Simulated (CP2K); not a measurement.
# HF/STO-3G run of BBr2F (dibromofluoroborane)

What is the vertical singlet–triplet gap of BBr2F (dibromofluoroborane) at HF/STO-3G? 

The calculation is run with CP2K 2026.2.

15 further runs of the same task are left out: 11 that didn't finish, 4 set aside as unsound or not needed.

## Step 1: The system as given

BBr2F has 4 atoms, charge 0, and is taken as a singlet. SMILES: `FB(Br)Br`. The coordinates come from a PBE0-D4/def2-TZVP relaxation.

Bond lengths: F1–B2 1.307 Å, B2–Br3 1.901 Å, B2–Br4 1.901 Å. Angles: F1–B2–Br3 119.1°, F1–B2–Br4 119.1°, Br3–B2–Br4 121.7°.

## Step 2: A single-point energy at HF/STO-3G

calc.inp reads:

```
&GLOBAL
 PROJECT_NAME calc
 RUN_TYPE ENERGY
 PRINT_LEVEL MEDIUM
&END GLOBAL
&FORCE_EVAL
 METHOD QS
 &DFT
  BASIS_SET_FILE_NAME ./sto_3g.basis
  POTENTIAL_FILE_NAME POTENTIAL
  # Quickstep
  &QS
   METHOD GAPW
   EPS_DEFAULT 1.0E-10
  &END QS
  &MGRID
   CUTOFF 280
   REL_CUTOFF 50
   NGRIDS 4
  &END MGRID
  &POISSON
   PERIODIC NONE
   POISSON_SOLVER MULTIPOLE
  &END POISSON
  &SCF
   SCF_GUESS ATOMIC
   EPS_SCF 1.0E-07
   MAX_SCF 150
   ADDED_MOS 5
   &DIAGONALIZATION
    ALGORITHM STANDARD
   &END DIAGONALIZATION
   &MIXING
    METHOD DIRECT_P_MIXING
    ALPHA 0.4
   &END MIXING
  &END SCF
  # functional
  &XC
   &XC_FUNCTIONAL NONE
   &END XC_FUNCTIONAL
   # exact exchange
   &HF
    FRACTION 1
    &SCREENING
     EPS_SCHWARZ 1.0E-10
    &END SCREENING
    &MEMORY
     MAX_MEMORY 1050
    &END MEMORY
   &END HF
  &END XC
  &PRINT
   &MOMENTS
    PERIODIC F
    REFERENCE COM
    MAX_MOMENT 1
   &END MOMENTS
   &MO ON
    ENERGIES T
    OCCUPATION_NUMBERS T
    NDIGITS 6
    &EACH
     QS_SCF 0
    &END EACH
    ADD_LAST NUMERIC
   &END MO
   &LOWDIN ON
   &END LOWDIN
   &HIRSHFELD OFF
   &END HIRSHFELD
   &MO_MOLDEN ON
    NDIGITS 8
   &END MO_MOLDEN
  &END PRINT
 &END DFT
 # structure
 &SUBSYS
  # vacuum box
  &CELL
   ABC 9.3 9.7 8.8
   PERIODIC NONE
  &END CELL
  &COORD
   F      1.316550     0.465960     0.364370
   B      0.123960     0.043770     0.034160
   Br    -0.483040    -1.629420     0.701450
   Br    -0.957470     1.119690    -1.099980
  &END COORD
  &TOPOLOGY
   &CENTER_COORDINATES
   &END CENTER_COORDINATES
  &END TOPOLOGY
  &KIND F
   BASIS_SET STO-3G
   POTENTIAL ALL
   LEBEDEV_GRID 194
   RADIAL_GRID 100
  &END KIND
  &KIND B
   BASIS_SET STO-3G
   POTENTIAL ALL
   LEBEDEV_GRID 194
   RADIAL_GRID 100
  &END KIND
  &KIND Br
   BASIS_SET STO-3G
   POTENTIAL ALL
   LEBEDEV_GRID 194
   RADIAL_GRID 100
  &END KIND
 &END SUBSYS
&END FORCE_EVAL
```

Run with:

```sh
$ OMP_NUM_THREADS=1 cp2k.psmp -i calc.inp > calc.out 2>&1
```

The program printed, cut to the lines that bear on the results:

```text
CP2K| version string:                                       CP2K version 2026.2
[...]
 GLOBAL| Method name                                                        CP2K
[...]
 GLOBAL| Run type                                                         ENERGY
[...]
 *** WARNING in qs_environment.F:2210 :: More added MOs requested than     ***
 *** available. The full set of unoccupied MOs will be used. Use           ***
 *** 'ADDED_MOS -1' to always use all available MOs and to get rid of this ***
[...]
 DFT| Spin restricted Kohn-Sham (RKS) calculation                            RKS
 DFT| Multiplicity                                                             1
[...]
 DFT| Charge                                                                   0
[...]
 QS| Method:                                                                GAPW
[...]
 QS| Density cutoff [a.u.]:                                                140.0
[...]
 QS| Relative density cutoff [a.u.]:                                        25.0
[...]
                             - Atoms:                                          4
[...]
                             - Spherical basis functions:                     46
[...]
 Number of electrons:                                                         84
[...]
     1 P_Mix/Diag. 0.40E+00    1.6     1.54033503     -5211.7872901343 -5.21E+03
[...]
    18 DIIS/Diag.  0.55E-07    0.2     0.00000003     -5211.8955189852  4.55E-12
  *** SCF run converged in    18 steps ***
[...]
  Overlap energy of the core charge distribution:               0.00001229446240
  Self energy of the core charge distribution:              -1503.08020718560829
  Core Hamiltonian energy:                                  -4096.38799344863219
  Hartree energy:                                             115.11024385829451
  Exchange-correlation energy:                                  0.00000000000000
  Hartree-Fock Exchange energy:                              -195.44840963856279
[...]
                     Mulliken Population Analysis
 #  Atom  Element  Kind  Atomic population                           Net charge
       1     F        1          9.158139                             -0.158139
       2     B        2          4.684921                              0.315079
       3     Br       3         35.078203                             -0.078203
       4     Br       3         35.078737                             -0.078737
 # Total charge                             84.000000                  0.000000
[...]
  Dipole moment [Debye]
    X=  0.7393367E+00 Y=  0.2582710E+00 Z=  0.2062706E+00  Total=      0.8098582
 ENERGY| Total FORCE_EVAL ( QS ) energy [hartree]          -5211.895518985181297
[...]
```

Wall time 6.6 s (1 thread of Arm Neoverse V1, shared host); peak memory 0.43 GiB.

## Step 3: The triplet, same level

molecule.xyz reads:

```xyz
4

F      1.316550     0.465960     0.364370
B      0.123960     0.043770     0.034160
Br    -0.483040    -1.629420     0.701450
Br    -0.957470     1.119690    -1.099980
```

calc.inp reads:

```
&FORCE_EVAL
  METHOD Quickstep
  &DFT
    BASIS_SET_FILE_NAME ./sto_3g.basis
    POTENTIAL_FILE_NAME POTENTIAL
    CHARGE 0
    MULTIPLICITY 3
    UKS T
    &QS
      METHOD GAPW
      EPS_DEFAULT 1.0E-10
    &END QS
    &MGRID
      CUTOFF 280
      REL_CUTOFF 50
      NGRIDS 4
    &END MGRID
    ! no periodic images
    &POISSON
      PERIODIC NONE
      POISSON_SOLVER MULTIPOLE
    &END POISSON
    &SCF
      SCF_GUESS ATOMIC
      EPS_SCF 1.0E-06
      MAX_SCF 30
      &OT ON
        MINIMIZER CG
        PRECONDITIONER FULL_ALL
      &END OT
      &OUTER_SCF
        EPS_SCF 1.0E-06
        MAX_SCF 8
      &END OUTER_SCF
    &END SCF
    &XC
      &XC_FUNCTIONAL NONE
      &END XC_FUNCTIONAL
      &HF
        FRACTION 1
        &SCREENING
          EPS_SCHWARZ 1.0E-10
          SCREEN_ON_INITIAL_P F
        &END SCREENING
        &INTERACTION_POTENTIAL
          POTENTIAL_TYPE COULOMB
        &END INTERACTION_POTENTIAL
        &MEMORY
          MAX_MEMORY 1050
        &END MEMORY
      &END HF
    &END XC
    &PRINT
      &MOMENTS
        PERIODIC F
        REFERENCE COM
        MAX_MOMENT 1
      &END MOMENTS
      &MO_CUBES
        NLUMO 1
        NHOMO -1
        WRITE_CUBE F
      &END MO_CUBES
      &LOWDIN ON
      &END LOWDIN
      &HIRSHFELD OFF
      &END HIRSHFELD
    &END PRINT
  &END DFT
  ! atoms, cell and kinds
  &SUBSYS
    &CELL
      ABC [angstrom] 9.3 9.7 8.8
      PERIODIC NONE
    &END CELL
    &TOPOLOGY
      COORD_FILE_NAME molecule.xyz
      COORD_FILE_FORMAT XYZ
      &CENTER_COORDINATES
      &END CENTER_COORDINATES
    &END TOPOLOGY
    &KIND F
      BASIS_SET STO-3G
      POTENTIAL ALL
      LEBEDEV_GRID 194
      RADIAL_GRID 100
    &END KIND
    &KIND B
      BASIS_SET STO-3G
      POTENTIAL ALL
      LEBEDEV_GRID 194
      RADIAL_GRID 100
    &END KIND
    &KIND Br
      BASIS_SET STO-3G
      POTENTIAL ALL
      LEBEDEV_GRID 194
      RADIAL_GRID 100
    &END KIND
  &END SUBSYS
&END FORCE_EVAL

&GLOBAL
  PROJECT calc
  RUN_TYPE ENERGY
  PRINT_LEVEL MEDIUM
&END GLOBAL
```

Run with:

```sh
$ OMP_NUM_THREADS=1 cp2k.psmp calc.inp > calc.out
```

The program printed, cut to the lines that bear on the results:

```text
CP2K| version string:                                       CP2K version 2026.2
[...]
 GLOBAL| Method name                                                        CP2K
[...]
 GLOBAL| Run type                                                         ENERGY
[...]
 DFT| Spin unrestricted (spin-polarized) Kohn-Sham calculation               UKS
 DFT| Multiplicity                                                             3
[...]
 DFT| Charge                                                                   0
[...]
 QS| Method:                                                                GAPW
[...]
 QS| Density cutoff [a.u.]:                                                140.0
[...]
 QS| Relative density cutoff [a.u.]:                                        25.0
[...]
                             - Atoms:                                          4
[...]
                             - Spherical basis functions:                     46
[...]
 Number of electrons:                                                         43
[...]
     1 OT CG       0.15E+00    1.7     0.31298546     -5134.1185267288 -5.13E+03
[...]
    30 OT CG       0.21E+00    0.4     0.00000081     -5211.6466950935  2.91E-11
  *** SCF run converged in    30 steps ***
[...]
  Overlap energy of the core charge distribution:               0.00001229446240
  Self energy of the core charge distribution:              -1503.08020718560829
  Core Hamiltonian energy:                                  -4095.74670415254013
  Hartree energy:                                             115.00009833301880
  Exchange-correlation energy:                                  0.00000000000000
  Hartree-Fock Exchange energy:                              -195.51501998611977
[...]
                     Mulliken Population Analysis
 #  Atom  Element  Kind  Atomic population (alpha,beta) Net charge  Spin moment
       1     F        1         4.642516     4.583219    -0.225734     0.059297
       2     B        2         2.993680     2.009107    -0.002787     0.984572
       3     Br       3        17.769431    16.849999     0.380569     0.919432
       4     Br       3        17.594373    17.557675    -0.152048     0.036698
 # Total charge and spin       43.000000    41.000000    -0.000000     2.000000
[...]
 HOMO - LUMO gap [eV] :    6.538297
 ENERGY| Total FORCE_EVAL ( QS ) energy [hartree]          -5211.646695093521885
[...]
```

Wall time 40 s (1 thread of Arm Neoverse V1, shared host); peak memory 0.45 GiB.

## Step 4: Results

Level: HF/STO-3G.

| quantity | value |
| --- | --- |
| singlet: total energy | -5211.89552 Eh |
| singlet: dipole moment | 0.81 D |
| singlet: HOMO energy | -8.87 eV |
| singlet: LUMO energy | 6.44 eV |
| singlet: HOMO–LUMO gap | 15.30 eV |
| triplet: total energy | -5211.64670 Eh |
| triplet: dipole moment | 5.21 D |
| triplet: HOMO energy (highest over α and β) | -2.67 eV |
| triplet: LUMO energy (lowest over α and β) | -1.12 eV |
| triplet: ⟨S²⟩ | 2.009 |
| vertical energy of the triplet above the singlet | 6.771 eV |

At this shape the triplet lies 6.77 eV (653 kJ/mol) above the singlet. In a minimal basis such a difference can be off by several eV, whatever the method.
